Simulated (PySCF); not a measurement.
# GdF6 (-3): ligand-field states

Aim: compute the ligand-field states of GdF6 (-3).

Programs: PySCF 2.14.0, with routines of our own; each step states its level. All values are computed. Atoms count from 0.

## 1. The starting structure

7 atoms, charge -3, states of the metal's open shell are computed; geometry from: model geometry, bond lengths from ionic radii.

## 2. Ligand-field states: state-averaged CASSCF in water

The job: settings as JSON, then the geometry in Å.

```
{"job": {"kind": "lf", "basis": {"metal": "x2c-TZVPall", "ligand": "x2c-SVPall"}, "nevpt": false, "solvent": "water", "roots": {"8": 1, "6": 48, "4": 120, "2": 113}}, "charge": -3, "metal": "Gd", "open_shell": "f7"}
Gd     0.000000     0.000000     0.000000
F      0.000000     0.000000     2.238000
F      0.000000     0.000000    -2.238000
F      2.238000     0.000000     0.000000
F     -2.238000     0.000000     0.000000
F      0.000000     2.238000     0.000000
F     -0.000000    -2.238000     0.000000
```

Level: state-averaged CASSCF of the metal f shell, state-interaction spin-orbit coupling.

On the command line:

```
> OMP_NUM_THREADS=1 python lf_run.py task.json out
```

This one command runs all jobs of the session in turn.

The log of the run:

```text
basis functions 188, electrons 121, active (7e, 7o)
stage 1: DIIS on the effective Fock matrix, level shift 0.30
cycle   1  E = -11829.2483886027  dE = -1.183e+04  max|g| = 6.585e+00
cycle   2  E = -11796.9313714610  dE =  3.232e+01  max|g| = 1.029e+01
cycle   3  E = -11615.0946733712  dE =  1.818e+02  max|g| = 1.698e+01
cycle   4  E = -11860.0607540143  dE = -2.450e+02  max|g| = 2.168e+00
cycle   5  E = -11864.0339020210  dE = -3.973e+00  max|g| = 1.090e+00
cycle   6  E = -11864.3578988334  dE = -3.240e-01  max|g| = 3.435e-01
cycle   7  E = -11864.4293831606  dE = -7.148e-02  max|g| = 1.804e-01
cycle   8  E = -11864.3762356079  dE =  5.315e-02  max|g| = 3.666e-01
cycle   9  E = -11864.3746483329  dE =  1.587e-03  max|g| = 3.878e-01
cycle  10  E = -11864.3988674432  dE = -2.422e-02  max|g| = 3.065e-01
cycle  11  E = -11864.4169611038  dE = -1.809e-02  max|g| = 2.620e-01
cycle  12  E = -11864.3969387734  dE =  2.002e-02  max|g| = 2.971e-01
cycle  13  E = -11864.3567424964  dE =  4.020e-02  max|g| = 3.758e-01
cycle  14  E = -11864.2688680923  dE =  8.787e-02  max|g| = 5.076e-01
cycle  15  E = -11864.1149378027  dE =  1.539e-01  max|g| = 6.542e-01
stage 2: quasi-Newton rotations from the point of smallest gradient
cycle  17  E = -11864.4723857926  dE = -4.300e-02  max|g| = 5.188e-02
cycle  18  E = -11864.4737613762  dE = -1.376e-03  max|g| = 3.373e-02
cycle  19  E = -11864.4741981420  dE = -4.368e-04  max|g| = 2.215e-03
cycle  20  E = -11864.4742040596  dE = -5.918e-06  max|g| = 1.554e-03
cycle  21  E = -11864.4742060309  dE = -1.971e-06  max|g| = 1.195e-04
cycle  22  E = -11864.4742060757  dE = -4.485e-08  max|g| = 3.738e-05
cycle  23  E = -11864.4742060788  dE = -3.041e-09  max|g| = 1.240e-05
cycle  24  E = -11864.4742060790  dE = -2.019e-10  max|g| = 4.368e-06
converged average energy = -11864.4742060790

 mult deg   label        CASSCF/cm-1   NEVPT2/cm-1
   8   1   8A1u                0.0
   6   3   6T1u            40115.5
   6   1   6A1u            42813.7
   6   1   6I              42833.8
   6   3   6T1u            42835.7
   6   2   6I              42839.6
   6   1   6A2u            42912.5
   6   3   6T2u            42938.4
   6   2   6Eu             42949.3
   6   3   6T2u            48062.5
   6   2   6Eu             48151.7
   6   1   6A1u            64544.2
   6   3   6T1u            64665.3
   6   2   6Eu             64764.6
   6   3   6T2u            64864.2
   4   2   4Eu             65655.9
   4   3   4T2u            65677.6
   6   1   6A2u            65743.4
   4   5   4N              65767.7
   4   1   4N              65768.4
   4   6   4N              65818.4
   6   3   6T1u            65835.4
   4   1   4A1u            65848.6
   4   3   4T1u            65872.0
   4   2   4Eu             65881.7
   4   3   4T2u            65889.9
   6   3   6T2u            66027.6
   4   4   4H              68549.6
   4   1   4H              68549.9
   4   3   4T1u            68696.5
   4   3   4T2u            68707.5
   4   5   4L              69589.6
   4   3   4T2u            69607.9
   4   3   4T1u            69629.6
   4   1   4A1u            69722.5
   4   3   4T1u            69750.8
   4   2   4Eu             69758.7
   4   3   4T1u            71769.8
   4   4   4K              71772.4
   4   2   4Eu             71787.6
   4   3   4T1u            71796.8
   4   3   4T2u            71816.1
   4   3   4T1u            72536.5
   4   3   4T2u            72563.7
   6   3   6T1u            72712.3
   6   3   6T2u            72791.6
   6   2   6Eu             72855.0
   6   3   6T1u            72868.1
   4   1   4A2u            72916.8
   4   1   4A1u            73687.0
   4   3   4T1u            73778.7
   4   2   4Eu             73811.1
   4   3   4T2u            73973.1
   4   2   4Eu             75466.7
   4   3   4T1u            75488.7
   4   3   4T2u            75517.8
   4   3   4T1u            75538.7
   2   2   2Q              76723.1
   2   1   2Q              76723.9
   2   1   2Q              76724.3

spin-orbit levels / cm-1
      0.00  x8  8A1u 0.98
  38886.47  x2  6T1u 0.82 6Eu 0.08 4T2u 0.05
  38893.35  x4  6T1u 0.82 6T2u 0.06 4T2u 0.03
  38899.09  x2  6T1u 0.82 6T2u 0.09 4Eu 0.04
  39368.63  x2  6T1u 0.88 6T2u 0.08
  39393.37  x4  6T1u 0.88 6Eu 0.05 6T2u 0.04
  39884.55  x4  6T1u 0.93 6T2u 0.03
  42204.59  x2  6T1u 0.39 6I 0.27 6A1u 0.16
  42294.68  x4  6T1u 0.24 6I 0.18 6T2u 0.17
  42361.41  x2  6T2u 0.34 6Eu 0.24 6T1u 0.16
  42642.58  x4  6T1u 0.32 6T2u 0.18 6I 0.13
  42670.77  x4  6T2u 0.26 6Eu 0.22 6A1u 0.18
  42689.56  x2  6T2u 0.28 6T1u 0.21 6A2u 0.15
  42781.53  x2  6I 0.33 6T1u 0.29 6A1u 0.25
  42785.98  x4  6T1u 0.32 6I 0.29 6A1u 0.20
  42800.59  x2  6T1u 0.40 6I 0.22 6A2u 0.16
  42814.82  x4  6T1u 0.39 6T2u 0.18 6I 0.17
  42877.24  x4  6T2u 0.50 6Eu 0.29 6A2u 0.18
```

Wall time 45 s (1 thread of Arm Neoverse V1, shared host); peak memory 0.75 GiB.

Key values:

| quantity | value |
| --- | --- |
| spin-orbit constant ζ | 1544 cm⁻¹ |

Powder susceptibility:

| T (K) | χT (cm³ K/mol) | μ(eff) |
| --- | --- | --- |
| 2 | 7.849 | 7.92 |
| 5 | 7.849 | 7.92 |
| 10 | 7.849 | 7.92 |
| 20 | 7.849 | 7.92 |
| 30 | 7.849 | 7.92 |
| 50 | 7.849 | 7.92 |
| 75 | 7.849 | 7.92 |
| 100 | 7.849 | 7.92 |
| 150 | 7.849 | 7.92 |
| 200 | 7.849 | 7.92 |
| 250 | 7.849 | 7.92 |
| 300 | 7.849 | 7.92 |

## 3. Ligand-field states: state-averaged CASSCF (axial bond length × 0.9) in water

The job: settings as JSON, then the geometry in Å.

```
{"job": {"kind": "lf", "basis": {"metal": "x2c-TZVPall", "ligand": "x2c-SVPall"}, "nevpt": false, "solvent": "water", "roots": {"8": 1, "6": 48, "4": 120, "2": 113}, "reuse": true}, "charge": -3, "metal": "Gd", "open_shell": "f7"}
Gd     0.000000     0.000000     0.000000
F      0.000000     0.000000     2.014200
F      0.000000     0.000000    -2.014200
F      2.238000     0.000000     0.000000
F     -2.238000     0.000000     0.000000
F      0.000000     2.238000     0.000000
F     -0.000000    -2.238000     0.000000
```

With the program's defaults for keys left out, this is: state-averaged CASSCF of the metal f shell, state-interaction spin-orbit coupling.

The log of the run:

```text
basis functions 188, electrons 121, active (7e, 7o)
start from the orbitals of the previous structure
stage 1: DIIS on the effective Fock matrix, level shift 0.30
cycle   1  E = -11862.7397959103  dE = -1.186e+04  max|g| = 1.995e+01
cycle   2  E = -11864.3565179852  dE = -1.617e+00  max|g| = 4.337e-01
cycle   3  E = -11864.4096830515  dE = -5.317e-02  max|g| = 1.691e-01
cycle   4  E = -11864.3725867332  dE =  3.710e-02  max|g| = 2.632e-01
cycle   5  E = -11864.3973344287  dE = -2.475e-02  max|g| = 2.710e-01
cycle   6  E = -11864.4317974054  dE = -3.446e-02  max|g| = 1.532e-01
cycle   7  E = -11864.4345706982  dE = -2.773e-03  max|g| = 9.318e-02
cycle   8  E = -11864.4407837387  dE = -6.213e-03  max|g| = 5.793e-02
cycle   9  E = -11864.4442055749  dE = -3.422e-03  max|g| = 3.768e-02
cycle  10  E = -11864.4456421241  dE = -1.437e-03  max|g| = 1.981e-02
cycle  11  E = -11864.4457845343  dE = -1.424e-04  max|g| = 1.645e-02
cycle  12  E = -11864.4458754012  dE = -9.087e-05  max|g| = 1.268e-02
cycle  13  E = -11864.4459007218  dE = -2.532e-05  max|g| = 1.117e-02
cycle  14  E = -11864.4459112687  dE = -1.055e-05  max|g| = 1.177e-02
cycle  15  E = -11864.4459311664  dE = -1.990e-05  max|g| = 1.103e-02
cycle  16  E = -11864.4459336863  dE = -2.520e-06  max|g| = 1.126e-02
cycle  17  E = -11864.4459327390  dE =  9.473e-07  max|g| = 1.156e-02
cycle  18  E = -11864.4459307357  dE =  2.003e-06  max|g| = 1.133e-02
cycle  19  E = -11864.4459345684  dE = -3.833e-06  max|g| = 1.153e-02
cycle  20  E = -11864.4459675009  dE = -3.293e-05  max|g| = 6.600e-03
cycle  21  E = -11864.4459549672  dE =  1.253e-05  max|g| = 6.719e-03
cycle  22  E = -11864.4459279351  dE =  2.703e-05  max|g| = 8.026e-03
cycle  23  E = -11864.4458907831  dE =  3.715e-05  max|g| = 8.599e-03
cycle  24  E = -11864.4458357796  dE =  5.500e-05  max|g| = 1.023e-02
cycle  25  E = -11864.4457758659  dE =  5.991e-05  max|g| = 1.222e-02
cycle  26  E = -11864.4456794862  dE =  9.638e-05  max|g| = 1.549e-02
stage 2: quasi-Newton rotations from the point of smallest gradient
cycle  28  E = -11864.4460359821  dE = -6.848e-05  max|g| = 1.378e-03
cycle  29  E = -11864.4460381593  dE = -2.177e-06  max|g| = 1.188e-03
cycle  30  E = -11864.4460388140  dE = -6.547e-07  max|g| = 2.900e-04
cycle  31  E = -11864.4460388441  dE = -3.003e-08  max|g| = 4.231e-05
cycle  32  E = -11864.4460388456  dE = -1.563e-09  max|g| = 1.738e-05
cycle  33  E = -11864.4460388459  dE = -2.674e-10  max|g| = 1.563e-06
converged average energy = -11864.4460388459

 mult deg   label        CASSCF/cm-1   NEVPT2/cm-1
   8   1   8A1u                0.0
   6   1   6A2u            39959.5
   6   2   6Eu             39968.2
   6   2   6Eu             42667.3
   6   1   6A1u            42668.2
   6   1   6A2u            42687.4
   6   1   6B2u            42704.5
   6   2   6Eu             42720.8
   6   1   6B1u            42770.3
   6   1   6B2u            42775.7
   6   1   6B1u            42817.5
   6   2   6Eu             42894.6
   6   1   6A1u            42899.0
   6   2   6Eu             47869.7
   6   1   6A1u            47920.7
   6   1   6B2u            47969.8
   6   1   6B1u            48095.9
   6   2   6Eu             64103.8
   6   1   6A1u            64249.8
   6   1   6A2u            64496.6
   6   2   6Eu             64526.8
   6   1   6B1u            64549.8
   6   1   6A1u            64554.8
   6   1   6B2u            64882.6
   4   3   4T2u            65421.5
   4   1   4A1u            65459.5
   4   1   4B2u            65472.9
   4   1   4B1u            65473.8
   4   1   4B2u            65487.3
   4   2   4Eu             65572.1
   4   3   4T2u            65590.2
   4   1   4A1u            65603.0
   6   2   6Eu             65608.7
   4   1   4B2u            65611.0
   6   1   6A2u            65619.7
   4   3   4T1u            65622.4
   4   1   4A1u            65639.6
   6   1   6B1u            65639.8
   4   1   4A2u            65661.7
   4   2   4Eu             65677.0
   4   4   4Eu             65691.5
   4   1   4B2u            65702.0
   6   1   6B2u            65749.9
   6   2   6Eu             66447.9
   4   1   4B1u            68230.0
   4   2   4Eu             68266.3
   4   1   4A2u            68313.7
   4   1   4A1u            68317.4
   4   1   4B2u            68442.6
   4   2   4Eu             68470.7
   4   1   4A2u            68519.6
   4   2   4Eu             68538.1
   4   1   4B2u            69301.2
   4   1   4B1u            69318.1
   4   2   4Eu             69338.6
   4   2   4Eu             69372.1
   4   1   4A1u            69383.6
   4   1   4A2u            69407.7
   4   1   4B2u            69409.0
   4   2   4Eu             69441.3

spin-orbit levels / cm-1
      0.00  x2  8A1u 0.98
      0.26  x2  8A1u 0.98
      0.45  x2  8A1u 0.98
      0.54  x2  8A1u 0.98
  38637.76  x2  6Eu 0.82 6Eu 0.05
  38720.81  x2  6Eu 0.66 6A2u 0.16 4T2u 0.05
  38803.94  x2  6Eu 0.44 6A2u 0.37 4T2u 0.04
  38853.94  x2  6A2u 0.53 6Eu 0.28 6Eu 0.07
  39180.16  x2  6A2u 0.69 6Eu 0.19 6A1u 0.04
  39226.46  x2  6Eu 0.52 6A2u 0.36 6Eu 0.06
  39305.36  x2  6Eu 0.83 6A2u 0.05
  39709.59  x2  6Eu 0.66 6A2u 0.27
  39805.26  x2  6Eu 0.79 6A2u 0.14 6Eu 0.04
  42047.24  x2  6Eu 0.31 6Eu 0.21 6A1u 0.16
  42140.38  x2  6Eu 0.28 6B2u 0.20 6B1u 0.19
  42165.33  x2  6Eu 0.26 6A2u 0.14 6A1u 0.13
  42292.75  x2  6Eu 0.27 6B2u 0.18 6Eu 0.15
  42479.88  x2  6Eu 0.21 6B1u 0.20 6A2u 0.18
  42497.24  x2  6B2u 0.18 6A1u 0.18 6Eu 0.16
  42510.03  x2  6Eu 0.37 6Eu 0.15 6B1u 0.14
  42615.50  x2  6A1u 0.27 6Eu 0.23 6A1u 0.16
  42629.89  x2  6Eu 0.40 6A2u 0.29 6A1u 0.18
  42640.85  x2  6Eu 0.72 6B2u 0.11 6B1u 0.08
  42641.52  x2  6Eu 0.33 6A2u 0.22 6A1u 0.19
  42654.44  x2  6B2u 0.27 6Eu 0.26 6A1u 0.13
  42664.20  x2  6Eu 0.44 6B1u 0.13 6Eu 0.10
  42688.66  x2  6Eu 0.31 6B2u 0.21 6B1u 0.17
  42716.35  x2  6B2u 0.47 6B1u 0.41 6B1u 0.08
  42722.23  x2  6B2u 0.30 6Eu 0.26 6Eu 0.25
  42790.80  x2  6Eu 0.27 6B1u 0.18 6B2u 0.15
```

It took 39 s on 1 thread of Arm Neoverse V1, shared host; peak memory 0.75 GiB.

From this job:

| quantity | value |
| --- | --- |
| spin-orbit constant ζ | 1540 cm⁻¹ |

Powder susceptibility:

| T (K) | χT (cm³ K/mol) | μ(eff) |
| --- | --- | --- |
| 2 | 7.843 | 7.92 |
| 20 | 7.849 | 7.92 |
| 100 | 7.849 | 7.92 |
| 300 | 7.849 | 7.92 |

## 4. Ligand-field states: state-averaged CASSCF (axial bond length × 0.95) in water

The job, as its differences from that of step 3:

```diff
@@ -2,4 +2,4 @@
 Gd     0.000000     0.000000     0.000000
-F      0.000000     0.000000     2.014200
-F      0.000000     0.000000    -2.014200
+F      0.000000     0.000000     2.126100
+F      0.000000     0.000000    -2.126100
 F      2.238000     0.000000     0.000000
```

Level: state-averaged CASSCF of the metal f shell, state-interaction spin-orbit coupling.

The log of the run:

```text
basis functions 188, electrons 121, active (7e, 7o)
start from the orbitals of the previous structure
stage 1: DIIS on the effective Fock matrix, level shift 0.30
cycle   1  E = -11863.8953367742  dE = -1.186e+04  max|g| = 1.407e+01
cycle   2  E = -11864.4423895058  dE = -5.471e-01  max|g| = 2.846e-01
cycle   3  E = -11864.4620813533  dE = -1.969e-02  max|g| = 7.331e-02
cycle   4  E = -11864.4514426714  dE =  1.064e-02  max|g| = 1.362e-01
cycle   5  E = -11864.4645647277  dE = -1.312e-02  max|g| = 5.971e-02
cycle   6  E = -11864.4655831211  dE = -1.018e-03  max|g| = 3.867e-02
cycle   7  E = -11864.4666969319  dE = -1.114e-03  max|g| = 3.208e-02
cycle   8  E = -11864.4672312680  dE = -5.343e-04  max|g| = 2.422e-02
cycle   9  E = -11864.4677515885  dE = -5.203e-04  max|g| = 1.555e-02
cycle  10  E = -11864.4678405117  dE = -8.892e-05  max|g| = 1.520e-02
cycle  11  E = -11864.4678157636  dE =  2.475e-05  max|g| = 1.804e-02
cycle  12  E = -11864.4677680059  dE =  4.776e-05  max|g| = 2.269e-02
cycle  13  E = -11864.4676989476  dE =  6.906e-05  max|g| = 2.795e-02
cycle  14  E = -11864.4675273916  dE =  1.716e-04  max|g| = 3.759e-02
cycle  15  E = -11864.4671510524  dE =  3.763e-04  max|g| = 5.186e-02
cycle  16  E = -11864.4664771244  dE =  6.739e-04  max|g| = 6.782e-02
cycle  17  E = -11864.4641665665  dE =  2.311e-03  max|g| = 9.954e-02
stage 2: quasi-Newton rotations from the point of smallest gradient
cycle  19  E = -11864.4684076506  dE = -5.671e-04  max|g| = 2.875e-03
cycle  20  E = -11864.4684236668  dE = -1.602e-05  max|g| = 2.181e-03
cycle  21  E = -11864.4684255426  dE = -1.876e-06  max|g| = 1.139e-03
cycle  22  E = -11864.4684259675  dE = -4.249e-07  max|g| = 6.230e-05
cycle  23  E = -11864.4684259732  dE = -5.675e-09  max|g| = 4.304e-05
cycle  24  E = -11864.4684259748  dE = -1.572e-09  max|g| = 3.451e-06
converged average energy = -11864.4684259748

 mult deg   label        CASSCF/cm-1   NEVPT2/cm-1
   8   1   8A1u                0.0
   6   1   6A2u            40051.7
   6   2   6Eu             40068.4
   6   1   6A1u            42757.4
   6   2   6Eu             42768.6
   6   1   6A2u            42779.6
   6   3   6T1u            42793.3
   6   1   6B1u            42860.1
   6   1   6B2u            42870.1
   6   1   6B1u            42895.7
   6   2   6Eu             42916.7
   6   1   6A1u            42932.1
   6   2   6Eu             47983.4
   6   1   6B2u            48035.0
   6   1   6A1u            48057.3
   6   1   6B1u            48140.8
   6   1   6A1u            64434.0
   6   2   6Eu             64500.0
   6   1   6A2u            64603.0
   6   2   6Eu             64682.5
   6   2   6Eu             64704.9
   6   1   6B2u            64904.5
   4   1   4B1u            65567.9
   4   3   4T2u            65584.7
   4   1   4B2u            65608.8
   4   1   4B1u            65649.6
   4   1   4B2u            65649.7
   6   1   6B1u            65692.8
   4   3   4T2u            65703.3
   4   1   4A1u            65706.6
   4   2   4Eu             65720.1
   6   3   6T1u            65745.2
   4   4   4T1u            65746.8
   4   1   4A1u            65770.5
   4   1   4A2u            65790.5
   4   1   4T1u            65808.0
   4   2   4T2u            65809.2
   4   1   4T2u            65810.6
   4   2   4Eu             65814.0
   4   1   4Eu             65814.4
   6   1   6B2u            65884.3
   6   2   6Eu             66181.8
   4   1   4B1u            68430.6
   4   2   4Eu             68442.2
   4   1   4A2u            68458.4
   4   1   4A1u            68459.5
   4   2   4Eu             68610.0
   4   1   4B2u            68614.7
   4   1   4A2u            68632.7
   4   2   4Eu             68645.3
   4   1   4B2u            69478.7
   4   1   4B1u            69490.2
   4   1   4T2u            69503.3
   4   2   4T2u            69506.7
   4   1   4T2u            69510.1
   4   1   4A1u            69513.6
   4   1   4B2u            69532.8
   4   1   4A2u            69545.6
   4   2   4Eu             69553.1
   4   1   4A1u            69648.9

spin-orbit levels / cm-1
      0.00  x2  8A1u 0.98
      0.13  x2  8A1u 0.98
      0.23  x2  8A1u 0.98
      0.28  x2  8A1u 0.98
  38792.23  x2  6Eu 0.82 6Eu 0.05
  38827.61  x2  6Eu 0.62 6A2u 0.20 6A1u 0.04
  38865.42  x2  6Eu 0.43 6A2u 0.39 4T2u 0.05
  38888.92  x2  6A2u 0.50 6Eu 0.31 6Eu 0.07
  39298.99  x2  6A2u 0.62 6Eu 0.26 6Eu 0.04
  39327.67  x2  6Eu 0.56 6A2u 0.32 6Eu 0.06
  39372.50  x2  6Eu 0.85 6A2u 0.04
  39816.79  x2  6Eu 0.61 6A2u 0.32
  39858.19  x2  6Eu 0.73 6A2u 0.20 6Eu 0.03
  42144.80  x2  6T1u 0.35 6Eu 0.29 6A1u 0.16
  42237.21  x2  6Eu 0.25 6B2u 0.18 6T1u 0.16
  42246.05  x2  6T1u 0.29 6A2u 0.14 6Eu 0.13
  42331.53  x2  6Eu 0.28 6T1u 0.25 6A1u 0.15
  42578.45  x2  6Eu 0.18 6B1u 0.18 6T1u 0.17
  42590.85  x2  6Eu 0.35 6T1u 0.27 6Eu 0.15
  42599.40  x2  6B2u 0.19 6Eu 0.18 6A1u 0.17
  42646.41  x2  6Eu 0.29 6A1u 0.21 6A1u 0.19
  42664.07  x2  6T1u 0.38 6Eu 0.24 6B1u 0.11
  42724.25  x2  6Eu 0.38 6A2u 0.24 6A1u 0.22
  42728.19  x2  6T1u 0.31 6A2u 0.22 6A1u 0.22
  42739.19  x2  6T1u 0.47 6Eu 0.20 6A1u 0.13
  42741.47  x2  6Eu 0.48 6T1u 0.20 6B1u 0.11
  42762.87  x2  6T1u 0.49 6Eu 0.13 6B1u 0.10
  42778.77  x2  6T1u 0.56 6Eu 0.21 6A1u 0.07
  42810.36  x2  6B2u 0.48 6B1u 0.34 6B1u 0.14
  42849.01  x2  6Eu 0.50 6B1u 0.19 6A1u 0.18
```

Wall time 34 s (1 thread of Arm Neoverse V1, shared host); peak memory 0.76 GiB.

From this job:

| quantity | value |
| --- | --- |
| spin-orbit constant ζ | 1543 cm⁻¹ |

Powder susceptibility:

| T (K) | χT (cm³ K/mol) | μ(eff) |
| --- | --- | --- |
| 2 | 7.847 | 7.92 |
| 20 | 7.849 | 7.92 |
| 100 | 7.849 | 7.92 |
| 300 | 7.849 | 7.92 |

[end of part 1 of 2]
